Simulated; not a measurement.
This script for harmonic frequencies at the relaxed geometry of CH3BF2OS, SMILES OB(F)C(F)S with the program through its Python package holds a mistake.

The script, `freq_ch3bf2os.py`:
```python
# -*- coding: utf-8 -*-
"""Harmonic frequencies of CH3BF2OS at its relaxed geometry."""

import dft as az
from ase import Atoms
from ase.thermochemistry import IdealGasThermo
import numpy as np

geometry_ang = [
    ("O", (1.76, -0.2976, -0.8101)),
    ("B", (0.5327, -0.7407, -0.1029)),
    ("F", (0.6113, -1.903, 0.7297)),
    ("C", (-0.7941, -0.0031, -0.2838)),
    ("F", (-1.2211, -0.0338, -1.6331)),
    ("S", (-0.7634, 1.7222, 0.296)),
    ("H", (2.1624, 0.3967, -0.1997)),
    ("H", (-1.6036, -0.5343, 0.2996)),
    ("H", (1.76, -0.2976, -0.8101)),
]
molecule = az.Crystal.molecule()
for symbol, xyz in geometry_ang:
    molecule = molecule.atom(symbol, xyz)

calculation = molecule.calculation()
calculation = calculation.basis(gaussian="def2-SVP")
calculation = calculation.functional("B3LYP")
symbols = [site.symbol for site in molecule.cartesian_sites]
start = np.array([site.position_ang for site in molecule.cartesian_sites], dtype=float)
rep = calculation.relax(force_tolerance=0.003, max_steps=30).run().report
end = np.array(rep["positions_ang"])

print("bond        before    after (A)")
for i, j in [(0, 1), (0, 6), (0, 8), (1, 2), (1, 3), (3, 4), (3, 5), (3, 7)]:
    d0, d1 = (np.linalg.norm(xyz[i] - xyz[j]) for xyz in (start, end))
    print(f"{symbols[i]}{i}-{symbols[j]}{j}".ljust(10), f"{d0:8.4f} {d1:8.4f}")

# frequencies need a stationary point, so they are taken at the relaxed geometry
minimum = az.Crystal.molecule()
for symbol, xyz in zip(symbols, end):
    minimum = minimum.atom(symbol, xyz.tolist())
vibrating = (
    minimum.calculation()
    .basis(gaussian="def2-SVP")
    .functional("B3LYP")
    .phonons(temperatures=(200, 600, 100))
)
vib = vibrating.run().report["vibrations"]
sums = vib["harmonic_sums"]
modes = [m["omega_inv_cm"] for m in sums["modes_at_gamma"] if m["rigid_motion"] == "no"]
print("frequencies (1/cm):", " ".join(f"{w:.0f}" for w in modes))
print("imaginary modes:", sum(w < 0 for w in modes), " zero-point energy:", round(sums["zero_point_energy_ev"], 4), "eV")
# rigid rotor and ideal gas, symmetry number taken as one
gas = IdealGasThermo(vib_energies=[w / 8065.544 for w in modes if w > 0], geometry="linear" if len(modes) == 3 * len(symbols) - 5 else "nonlinear",
                     atoms=Atoms(symbols, positions=end), symmetrynumber=1, spin=0.0)
print(f"H(298 K) - E = {gas.get_enthalpy(298.15, verbose=False):.4f} eV")
print(f"S(298 K, 1 bar) = {96485.33 * gas.get_entropy(298.15, 1e5, verbose=False):.1f} J/(mol K) with symmetry number 1")

# all hydrogen replaced by deuterium
heavier = vibrating.phonons(masses={"H": 2.014102}).run().report["vibrations"]["harmonic_sums"]
print("deuterated (1/cm):", " ".join(f"{m['omega_inv_cm']:.0f}" for m in heavier["modes_at_gamma"] if m["rigid_motion"] == "no"))
print("zero-point energy falls by", round(sums["zero_point_energy_ev"] - heavier["zero_point_energy_ev"], 4), "eV")
```

```console
$ python freq_ch3bf2os.py
Traceback (most recent call last):
  File "freq_ch3bf2os.py", line 29, in <module>
    rep = calculation.relax(force_tolerance=0.003, max_steps=30).run().report
          ~~~~~~~~~~~~~~~~~~~~~~~~~~~~~~~~~~~~~~~~~~~~~~~~~~~~~~~~~~^^
  ...
dft.GaussianBasisError: two nuclei lie on one point
$ echo $?
1
```
(Library frames cut from the traceback.)

Find the fault and give the corrected script.

The cap on steps that the faulty run carried goes too. Mended:

```diff
--- before
+++ after
@@ -17,3 +17,3 @@
     ("H", (-1.6036, -0.5343, 0.2996)),
-    ("H", (1.76, -0.2976, -0.8101)),
+    ("H", (-0.5959, 1.3474, 1.6872)),
 ]
@@ -28,3 +28,3 @@
 start = np.array([site.position_ang for site in molecule.cartesian_sites], dtype=float)
-rep = calculation.relax(force_tolerance=0.003, max_steps=30).run().report
+rep = calculation.relax(force_tolerance=0.003).run().report
 end = np.array(rep["positions_ang"])
@@ -32,3 +32,3 @@
 print("bond        before    after (A)")
-for i, j in [(0, 1), (0, 6), (0, 8), (1, 2), (1, 3), (3, 4), (3, 5), (3, 7)]:
+for i, j in [(0, 1), (0, 6), (1, 2), (1, 3), (3, 4), (3, 5), (3, 7), (5, 8)]:
     d0, d1 = (np.linalg.norm(xyz[i] - xyz[j]) for xyz in (start, end))
```

The mended script runs so:

```console
$ python freq_ch3bf2os.py
bond        before    after (A)
O0-B1        1.4842   1.3405
O0-H6        1.0082   0.9700
B1-F2        1.4319   1.3258
B1-C3        1.5288   1.5978
C3-F4        1.4156   1.4042
C3-S5        1.8204   1.8146
C3-H7        1.1304   1.1027
S5-H8        1.4505   1.3542
frequencies (1/cm): 57 155 218 275 348 425 490 585 663 744 821 952 983 1045 1171 1289 1392 1508 2658 3072 3796
imaginary modes: 0  zero-point energy: 1.404 eV
H(298 K) - E = 1.6141 eV
S(298 K, 1 bar) = 346.7 J/(mol K) with symmetry number 1
deuterated (1/cm): 56 153 175 237 342 406 469 489 569 627 738 788 799 940 955 1059 1361 1501 1909 2260 2762
zero-point energy falls by 0.2512 eV
```

Notes:
- The frequencies are harmonic and unscaled, in a modest basis. The result belongs to the one conformer reached from this start, and soft torsions count as harmonic oscillators.
- b3lyp holds the VWN-RPA fit, as in Gaussian; the form of ORCA and Turbomole is b3lyp5.
- The entropy takes a symmetry number of 1; a symmetric molecule's is lower by R ln(sigma).
- The whole script took 6.9 min on 1 thread of Intel(R) Xeon(R) Platinum 8488C (Sapphire Rapids) (shared host), peak memory 0.36 GiB.

(A comment or docstring line of the script was reworded after the run, the code is as it ran; lines on the test bed's own set-up are left out of the output.)
